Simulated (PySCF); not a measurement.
# C4H12N2Si: runs on many settings

Aim: see how C4H12N2Si (`N[SiH2]NC1CCC1`) answers to the choice of functional, basis, grid and SCF options.

The runs use PySCF 2.14.0, with density-fitted response routines of our own; the level of theory stands in each step. All values are computed, except where a source is named. Atoms are numbered from 0 throughout.

**1. Starting geometry**

19 atoms, charge 0, multiplicity 1; geometry from: GFN2-xTB.

Bonds of the start (Å): N0–Si1 1.72, Si1–N2 1.73, N2–C3 1.43, C3–C4 1.55, C4–C5 1.54, C5–C6 1.54, C6–C3 1.54, N0–H7 1.01, N0–H8 1.01, Si1–H9 1.46, Si1–H10 1.47, N2–H11 1.01, C3–H12 1.09, C4–H13 1.09, C4–H14 1.09, C5–H15 1.09, C5–H16 1.09, C6–H17 1.09, C6–H18 1.09.

**2. Indirect couplings: OPBE/pcSseg-0**

Job settings and geometry (Å):

```
{"job": {"kind": "j", "xc": "OPBE", "basis": "pcSseg-0", "scf": {"guess": "atom"}}, "charge": 0, "multiplicity": 1}
N      3.526838     0.404958     0.685146
Si     2.214458     0.109239    -0.389491
N      0.711282    -0.016205     0.450734
C     -0.508190    -0.446416    -0.159273
C     -1.461776     0.623601    -0.744089
C     -2.633083    -0.051606    -0.015417
C     -1.636429    -0.897926     0.790617
H      3.684018    -0.240134     1.441615
H      3.707476     1.344524     0.995206
H      2.428437    -1.203194    -0.995825
H      2.290665     1.207485    -1.361971
H      0.533930     0.637081     1.201876
H     -0.257418    -1.209526    -0.897512
H     -1.238102     1.617927    -0.360779
H     -1.526018     0.668542    -1.828828
H     -3.277756     0.606206     0.563983
H     -3.250318    -0.651603    -0.680398
H     -1.487417    -0.526563     1.803365
H     -1.830401    -1.967139     0.833465
```

Method: OPBE/pcSseg-0 indirect spin-spin coupling, non-relativistic, gas phase.

Run with:

```bash
$ OMP_NUM_THREADS=1 python probes_run.py task.json out
```

One launch serves the whole session: the jobs run in the order shown.

Output:

```text
final grid: 143208 points
cycle   1  E = -557.0469995877  dE =  1.985e+00  |g| = 1.439e+00  |ddm| = 4.574e+00
cycle   2  E = -556.1675992497  dE =  8.794e-01  |g| = 2.252e+00  |ddm| = 6.075e+00
cycle   3  E = -557.5026705811  dE = -1.335e+00  |g| = 2.471e-01  |ddm| = 5.151e+00
cycle   4  E = -557.5145589227  dE = -1.189e-02  |g| = 1.576e-01  |ddm| = 7.156e-01
cycle   5  E = -557.5204645251  dE = -5.906e-03  |g| = 3.210e-02  |ddm| = 2.675e-01
cycle   6  E = -557.5207005513  dE = -2.360e-04  |g| = 1.429e-02  |ddm| = 6.953e-02
cycle   7  E = -557.5207469632  dE = -4.641e-05  |g| = 2.053e-03  |ddm| = 2.239e-02
cycle   8  E = -557.5207480495  dE = -1.086e-06  |g| = 4.541e-04  |ddm| = 4.588e-03
cycle   9  E = -557.5207481035  dE = -5.408e-08  |g| = 1.678e-04  |ddm| = 1.155e-03
cycle  10  E = -557.5207481109  dE = -7.356e-09  |g| = 2.429e-05  |ddm| = 3.449e-04
cycle  11  E = -557.5207481111  dE = -1.879e-10  |g| = 4.290e-06  |ddm| = 7.898e-05
converged SCF energy = -557.5207481111

Indirect spin-spin couplings (Hz)
  i      j    bonds     total        FC       PSO       DSO        SD
  0 N    1 Si   1     20.693    23.297    -2.909     0.036     0.268
  0 N    2 N    2      1.763     1.764    -0.044    -0.004     0.046
  0 N    3 C    3     -0.470    -0.545     0.064     0.028    -0.018
  0 N    7 H    1    -68.791   -65.465    -2.902    -0.397    -0.027
  0 N    8 H    1    -69.352   -65.939    -2.971    -0.397    -0.046
  0 N    9 H    2     -3.680    -3.841     0.042     0.094     0.024
  0 N   10 H    2     -6.008    -6.198     0.092     0.074     0.024
  0 N   11 H    3      0.023    -0.005     0.059     0.001    -0.032
  1 Si   2 N    1     23.124    25.438    -2.560     0.051     0.195
  1 Si   3 C    2     -3.628    -3.819     0.156    -0.001     0.036
  1 Si   4 C    3      0.235     0.203     0.032     0.006    -0.006
  1 Si   6 C    3     -9.191    -9.160    -0.019     0.038    -0.050
  1 Si   7 H    2      4.101     2.913     0.878     0.316    -0.006
  1 Si   8 H    2      1.832     0.571     0.952     0.327    -0.018
  1 Si   9 H    1   -283.473  -284.267     0.896    -0.421     0.319
  1 Si  10 H    1   -267.993  -268.791     0.924    -0.413     0.287
  1 Si  11 H    2     -0.213    -1.132     0.649     0.237     0.034
  1 Si  12 H    3     -4.191    -4.259     0.144    -0.111     0.035
  1 Si  14 H    4      0.218     0.184     0.000     0.022     0.012
  1 Si  15 H    5     -0.241    -0.293    -0.096     0.162    -0.013
  1 Si  17 H    4      0.525     0.548    -0.100     0.140    -0.062
  1 Si  18 H    4      0.211     0.139    -0.068     0.143    -0.004
  2 N    3 C    1    -16.929   -16.929     0.479    -0.130    -0.349
  2 N    4 C    2     -0.572    -0.653     0.128    -0.011    -0.036
  2 N    5 C    3     -3.081    -3.152     0.054     0.019    -0.002
  2 N    6 C    2     -3.390    -3.437     0.058    -0.013     0.002
  2 N    7 H    3      0.746     0.774    -0.029     0.012    -0.011
  2 N    8 H    3      1.068     1.041    -0.056     0.074     0.009
  2 N    9 H    2     -9.861    -9.981     0.073     0.035     0.012
  2 N   10 H    2     -3.361    -3.466     0.006     0.102    -0.002
  2 N   11 H    1    -68.782   -65.229    -2.975    -0.585     0.006
  2 N   12 H    2     -0.135    -0.000    -0.096    -0.036    -0.002
  2 N   13 H    3     -2.848    -2.802     0.021    -0.087     0.020
  2 N   14 H    3     -0.609    -0.660    -0.010     0.082    -0.021
  2 N   17 H    3     -3.975    -3.850    -0.051    -0.096     0.021
  2 N   18 H    3     -1.247    -1.258    -0.043     0.072    -0.019
  3 C    4 C    1     48.763    47.645     0.845     0.273         -
  3 C    5 C    2    -12.011   -12.020    -0.066     0.075         -
  3 C    6 C    1     51.789    50.716     0.800     0.272         -
  3 C    7 H    4     -0.484    -0.300     0.010    -0.194         -
  3 C    8 H    4     -0.409    -0.184     0.039    -0.264         -
  3 C    9 H    3      0.615     0.597    -0.078     0.096         -
  3 C   10 H    3     -0.858    -0.784    -0.016    -0.058         -
  3 C   11 H    2     -4.934    -4.781    -0.039    -0.114         -
  3 C   12 H    1    134.284   132.147     0.783     1.353         -
  3 C   13 H    2     -8.512    -8.866     0.332     0.021         -
  3 C   14 H    2     -6.331    -6.520     0.239    -0.049         -
  3 C   15 H    3      9.328     9.620     0.073    -0.366         -
  3 C   16 H    3      0.896     0.981     0.058    -0.144         -
  3 C   17 H    2     -8.796    -9.121     0.317     0.008         -
  3 C   18 H    2     -6.937    -7.126     0.249    -0.060         -
  4 C    5 C    1     46.707    45.505     0.978     0.224         -
  4 C    6 C    2     -8.057    -8.000    -0.108     0.051         -
  4 C    9 H    4      0.334     0.401     0.053    -0.120         -
  4 C   10 H    4      0.624     0.551    -0.022     0.094         -
  4 C   11 H    3      0.122     0.006     0.051     0.065         -
  4 C   12 H    2     -4.730    -4.953     0.251    -0.028         -
  4 C   13 H    1    125.517   123.280     1.205     1.032         -
  4 C   14 H    1    129.917   127.759     1.185     0.973         -
  4 C   15 H    2     -6.334    -6.450     0.298    -0.182         -
  4 C   16 H    2     -6.996    -7.155     0.294    -0.134         -
  4 C   17 H    3      0.381     0.569     0.022    -0.210         -
  4 C   18 H    3      8.889     9.203     0.119    -0.433         -
  5 C    6 C    1     46.393    45.162     1.008     0.223         -
  5 C   11 H    4     -0.408    -0.359     0.037    -0.086         -
  5 C   12 H    3      0.870     0.936     0.111    -0.177         -
  5 C   13 H    2     -7.774    -7.984     0.337    -0.126         -
  5 C   14 H    2     -6.294    -6.430     0.330    -0.194         -
  5 C   15 H    1    131.541   129.382     1.244     0.915         -
  5 C   16 H    1    125.958   123.750     1.275     0.932         -
  5 C   17 H    2     -7.723    -7.932     0.339    -0.130         -
  5 C   18 H    2     -6.293    -6.425     0.332    -0.200         -
  6 C    9 H    4     -0.181    -0.134     0.059    -0.106         -
  6 C   10 H    4      1.414     1.550     0.091    -0.227         -
  6 C   11 H    3      1.581     1.429     0.015     0.136         -
  6 C   12 H    2     -7.093    -7.322     0.274    -0.045         -
  6 C   13 H    3      0.407     0.594     0.023    -0.209         -
  6 C   14 H    3      8.841     9.157     0.115    -0.431         -
  6 C   15 H    2     -6.367    -6.490     0.308    -0.185         -
  6 C   16 H    2     -6.945    -7.111     0.304    -0.138         -
  6 C   17 H    1    125.484   123.288     1.176     1.020         -
  6 C   18 H    1    131.808   129.711     1.139     0.958         -
  7 H    8 H    2     -8.845    -7.162     2.562    -4.245         -
  7 H    9 H    3     -0.093     0.479     0.053    -0.625         -
  7 H   10 H    3      4.770     7.084     0.661    -2.975         -
  7 H   12 H    5     -0.564     0.000     0.152    -0.716         -
  7 H   13 H    6     -0.480    -0.010     0.188    -0.658         -
  7 H   14 H    6     -0.608    -0.003     0.287    -0.891         -
  7 H   15 H    7     -0.345    -0.007     0.218    -0.556         -
  7 H   16 H    7     -0.408     0.001     0.267    -0.676         -
  7 H   18 H    6     -0.199    -0.005     0.090    -0.284         -
  8 H    9 H    3      3.857     6.142     0.633    -2.919         -
  8 H   10 H    3      0.963     1.199    -0.102    -0.135         -
  8 H   12 H    5     -0.886     0.062     0.337    -1.284         -
  8 H   14 H    6     -0.451    -0.013     0.188    -0.627         -
  8 H   15 H    7     -0.290    -0.004     0.177    -0.464         -
  8 H   16 H    7     -0.450     0.001     0.283    -0.734         -
  8 H   17 H    6     -0.255    -0.010     0.082    -0.328         -
  8 H   18 H    6     -0.512     0.001     0.268    -0.780         -
  9 H   10 H    2      2.679     4.470     0.120    -1.912         -
  9 H   11 H    3      3.408     5.492     0.647    -2.731         -
  9 H   12 H    4      0.675    -0.425    -0.679     1.779         -
  9 H   13 H    5     -0.590     0.063     0.252    -0.906         -
  9 H   15 H    6     -0.528    -0.015     0.375    -0.889         -
  9 H   16 H    6     -0.270    -0.017     0.229    -0.482         -
  9 H   17 H    5     -0.378     0.079     0.258    -0.716         -
 10 H   11 H    3     -2.179    -1.256     0.206    -1.129         -
 10 H   13 H    5      0.339    -0.040    -0.252     0.631         -
 10 H   14 H    5      0.406     0.102    -0.177     0.481         -
 10 H   15 H    6     -0.348    -0.011     0.268    -0.605         -
 10 H   16 H    6     -0.339     0.004     0.273    -0.617         -
 10 H   17 H    5     -0.583     0.004     0.289    -0.877         -
 10 H   18 H    5     -0.621     0.011     0.355    -0.987         -
 11 H   12 H    3      6.446     8.422     1.263    -3.239         -
 11 H   13 H    4      0.750    -0.223    -0.737     1.709         -
 11 H   14 H    4     -0.945    -0.119     0.582    -1.407         -
 11 H   16 H    5     -0.652     0.120     0.630    -1.401         -
 11 H   17 H    4      0.993    -0.267    -0.917     2.177         -
 11 H   18 H    4     -0.865    -0.150     0.506    -1.221         -
 12 H   13 H    3      3.294     4.549     0.964    -2.218         -
 12 H   14 H    3      5.639     5.352    -0.171     0.458         -
 12 H   15 H    4     -2.099    -0.950     0.952    -2.102         -
 12 H   16 H    4     -0.196    -0.158     0.071    -0.108         -
 12 H   17 H    3      3.460     4.745     0.976    -2.260         -
 12 H   18 H    3      6.093     5.855    -0.157     0.395         -
 13 H   14 H    2    -13.479   -12.550     1.024    -1.954         -
 13 H   15 H    3      7.167     7.120    -0.120     0.167         -
 13 H   16 H    3      4.348     5.774     0.956    -2.383         -
 13 H   17 H    4     -0.277    -0.136     0.067    -0.209         -
 13 H   18 H    4     -2.092    -0.853     0.948    -2.188         -
 14 H   15 H    3      0.990     2.106     0.744    -1.860         -
 14 H   16 H    3      6.574     6.561    -0.095     0.108         -
 14 H   17 H    4     -2.080    -0.835     0.943    -2.188         -
 14 H   18 H    4      0.777     1.642     0.703    -1.569         -
 15 H   16 H    2    -13.416   -12.329     1.110    -2.197         -
 15 H   17 H    3      7.151     7.108    -0.115     0.158         -
 15 H   18 H    3      0.984     2.104     0.751    -1.872         -
 16 H   17 H    3      4.365     5.800     0.962    -2.397         -
 16 H   18 H    3      6.527     6.526    -0.085     0.087         -
 17 H   18 H    2    -13.728   -12.760     1.027    -1.995         -
```

It took 17 s on 1 thread of Arm Neoverse V1, shared host; peak memory 0.46 GiB.

This basis has no tight s functions, so the Fermi-contact terms are rough.

A choice of the couplings up to four bonds, sorted by the number of bonds, with means over like pairs; isotopes 13C, 1H, 15N, 29Si:

| pair | bonds | J (Hz) | Fermi contact (Hz) | dihedral (°) |
| --- | --- | --- | --- | --- |
| Si1–H9 | 1 | -275.7 | -276.5 | – |
| C3–H12 | 1 | 134.3 | 132.1 | – |
| C5–H15 | 1 | 131.5 | 129.4 | – |
| C4–H14 | 1 | 130.9 | 128.7 | – |
| C5–H16 | 1 | 126.0 | 123.8 | – |
| C4–H13 | 1 | 125.5 | 123.3 | – |
| N0–H7 | 1 | -69.1 | -65.7 | – |
| N2–H11 | 1 | -68.8 | -65.2 | – |
| C3–C4 | 1 | 50.3 | 49.2 | – |
| H13–H14 | 2 | -13.6 | -12.7 | – |
| H15–H16 | 2 | -13.4 | -12.3 | – |
| C3–C5 | 2 | -12.0 | -12.0 | – |
| H7–H8 | 2 | -8.8 | -7.2 | – |
| C3–H13 | 2 | -8.7 | -9.0 | – |
| C4–C6 | 2 | -8.1 | -8.0 | – |
| C5–H13 | 2 | -7.7 | -8.0 | – |
| C4–H16 | 2 | -7.0 | -7.1 | – |
| C3–H14 | 2 | -6.6 | -6.8 | – |
| C3–H15 | 3 | 9.3 | 9.6 | – |
| C4–H18 | 3 | 8.9 | 9.2 | – |
| H13–H15 | 3 | 7.2 | 7.1 | 17 |
| H14–H16 | 3 | 6.6 | 6.5 | 16 |
| H11–H12 | 3 | 6.4 | 8.4 | -175 |
| H12–H14 | 3 | 5.9 | 5.6 | -17 |
| Si1–C4 | 3 | -4.5 | -4.5 | – |
| H13–H16 | 3 | 4.4 | 5.8 | 144 |
| Si1–H12 | 3 | -4.2 | -4.3 | 35 |
| H12–H15 | 4 | -2.1 | -0.9 | – |
| H13–H18 | 4 | -2.1 | -0.8 | – |

Means hide unlike values in this fixed geometry: Si1–C4 from -9.2 to 0.2 Hz. They hold only if the pairs exchange fast.

The spin-dipole term was solved for some atoms only; pairs without it lack that part.

Quadrupole couplings from the field gradients of the same density:

| atom | isotope | eQq/h (MHz) | η |
| --- | --- | --- | --- |
| N2 | 14N | -5.410 | 0.28 |
| N0 | 14N | -5.169 | 0.18 |

**3. Shielding tensors: B3LYP/pcSseg-1**

Same as in step 2 but for these lines:

```diff
@@ -1,2 +1,2 @@
-{"job": {"kind": "j", "xc": "OPBE", "basis": "pcSseg-0", "scf": {"guess": "atom"}}, "charge": 0, "multiplicity": 1}
+{"job": {"kind": "nmr", "xc": "B3LYP", "basis": "pcSseg-1", "pop": true}, "charge": 0, "multiplicity": 1}
 N      3.526838     0.404958     0.685146
```

Method: GIAO B3LYP/pcSseg-1 NMR shielding, non-relativistic, gas phase.

Output:

```text
coarse grid: 15536 points
cycle   1  E = -558.4957832195  dE =  7.417e-01  |g| = 6.675e-01  |ddm| = 3.913e+00
cycle   2  E = -558.4090717446  dE =  8.671e-02  |g| = 9.156e-01  |ddm| = 1.448e+00
cycle   3  E = -558.5967057665  dE = -1.876e-01  |g| = 6.477e-02  |ddm| = 9.355e-01
cycle   4  E = -558.5975088239  dE = -8.031e-04  |g| = 2.884e-02  |ddm| = 9.226e-02
cycle   5  E = -558.5976896559  dE = -1.808e-04  |g| = 9.002e-03  |ddm| = 3.137e-02
cycle   6  E = -558.5977061583  dE = -1.650e-05  |g| = 2.561e-03  |ddm| = 8.957e-03
cycle   7  E = -558.5977074539  dE = -1.296e-06  |g| = 5.782e-04  |ddm| = 2.461e-03
final grid: 143208 points
cycle   8  E = -558.6462962089  dE = -3.551e-05  |g| = 7.432e-03  |ddm| = 2.261e-02
cycle   9  E = -558.6462853488  dE =  1.086e-05  |g| = 1.009e-02  |ddm| = 1.631e-02
cycle  10  E = -558.6463095863  dE = -2.424e-05  |g| = 5.223e-04  |ddm| = 9.470e-03
cycle  11  E = -558.6463096347  dE = -4.842e-08  |g| = 2.075e-04  |ddm| = 6.699e-04
cycle  12  E = -558.6463096430  dE = -8.351e-09  |g| = 7.089e-05  |ddm| = 2.195e-04
cycle  13  E = -558.6463096441  dE = -1.044e-09  |g| = 1.702e-05  |ddm| = 8.488e-05
cycle  14  E = -558.6463096441  dE = -5.764e-11  |g| = 5.530e-06  |ddm| = 1.649e-05
converged SCF energy = -558.6463096441

GIAO shielding tensors (ppm)
atom      isotropic    diamagn.    paramagn.     s11        s22        s33       span
  0 N      246.260     317.876     -71.616    224.610    244.587    269.582     44.972
  1 Si     381.960     880.513    -498.553    342.060    390.883    412.938     70.878
  2 N      180.278     325.211    -144.933    140.084    172.511    228.238     88.154
  3 C      132.590     241.578    -108.988    105.510    143.915    148.346     42.837
  4 C      142.123     249.981    -107.858    117.067    135.973    173.328     56.261
  5 C      167.865     252.503     -84.639    157.310    168.740    177.544     20.234
  6 C      143.968     249.979    -106.011    120.890    136.819    174.196     53.306
  7 H       31.474      31.347       0.127     24.679     27.624     42.118     17.440
  8 H       31.246      30.965       0.282     24.891     27.121     41.727     16.837
  9 H       27.290      31.009      -3.719     23.368     26.351     32.149      8.781
 10 H       26.954      30.636      -3.682     22.697     26.038     32.127      9.430
 11 H       31.637      36.794      -5.158     24.560     33.622     36.728     12.168
 12 H       28.548      32.681      -4.133     24.842     29.754     31.049      6.207
 13 H       30.259      32.659      -2.400     27.410     30.004     33.364      5.953
 14 H       29.319      31.479      -2.160     26.169     27.568     34.221      8.052
 15 H       30.167      29.487       0.680     26.352     27.409     36.741     10.389
 16 H       30.215      29.914       0.301     27.292     27.465     35.888      8.596
 17 H       30.213      32.261      -2.048     27.385     29.655     33.599      6.214
 18 H       29.225      30.641      -1.416     26.248     26.874     34.554      8.306
```

It took 27 s on 1 thread of Arm Neoverse V1, shared host; peak memory 0.83 GiB.

Shifts follow as δ = σ(reference) − σ, with reference shieldings (ppm) from runs at the same level and on the same kind of geometry: ¹H TMS 31.83, ¹³C TMS 181.9, ²⁹Si TMS 334.5, ¹⁵N NH3 265.8. The references are single molecules in the gas phase, so shifts against H2O, NH3, PH3, H3PO4 or CFCl3 are not on the usual liquid scales and can be off by tens of ppm. Atoms listed in one row are averaged.

| atoms | environment | σ (ppm) | δ (ppm) |
| --- | --- | --- | --- |
| C3 | sp3 CH bonded to N | 132.6 | 49.3 |
| C4, C6 | sp3 CH2 in a ring | 143.0 | 38.9 |
| C5 | sp3 CH2 in a ring | 167.9 | 14.1 |
| H9, H10 | hydrogen on a silicon bonded to 2 N | 27.12 | 4.71 |
| H12 | hydrogen on an sp3 CH bonded to N | 28.55 | 3.28 |
| H14, H18 | hydrogen on an sp3 CH2 in a ring | 29.27 | 2.56 |
| H15 | hydrogen on an sp3 CH2 in a ring | 30.17 | 1.66 |
| H16 | hydrogen on an sp3 CH2 in a ring | 30.21 | 1.61 |
| H13, H17 | hydrogen on an sp3 CH2 in a ring | 30.24 | 1.59 |
| H7, H8 | hydrogen on a nitrogen bonded to Si | 31.36 | 0.47 |
| H11 | hydrogen on a nitrogen bonded to C, Si | 31.64 | 0.19 |
| N2 | nitrogen bonded to C, Si, H | 180.3 | 85.5 |
| N0 | nitrogen bonded to Si, 2 H | 246.3 | 19.6 |
| Si1 | silicon bonded to 2 N, 2 H | 382.0 | -47.5 |

Charges from the same density, by scheme (e):

| atoms | Mulliken | IAO | Hirshfeld | ESP fit |
| --- | --- | --- | --- | --- |
| N0 | -0.60 | -0.83 | -0.32 | -1.08 |
| Si1 | 0.85 | 1.03 | 0.40 | 0.92 |
| N2 | -0.58 | -0.69 | -0.25 | -1.03 |
| C3 | -0.08 | 0.01 | 0.03 | 0.62 |
| C4, C6 | -0.08 | -0.27 | -0.07 | -0.24 |
| C5 | -0.19 | -0.26 | -0.07 | 0.01 |

Mayer bond orders: N0–Si1 1.07, Si1–N2 0.99, N2–C3 0.97, C3–C4 1.01, C4–C5 1.07, C5–C6 1.06, C6–C3 1.02.

Ring of atoms C3, C4, C5, C6: NICS(0) -0.3, NICS(1) -0.7, NICS(1)zz 3.1 ppm (means of both faces). The ring holds saturated atoms, so no π current runs round it: these values come from its σ bonds, any local π bonds and neighbouring rings, and say nothing of aromaticity.

(Continued in part 2 of 2.)
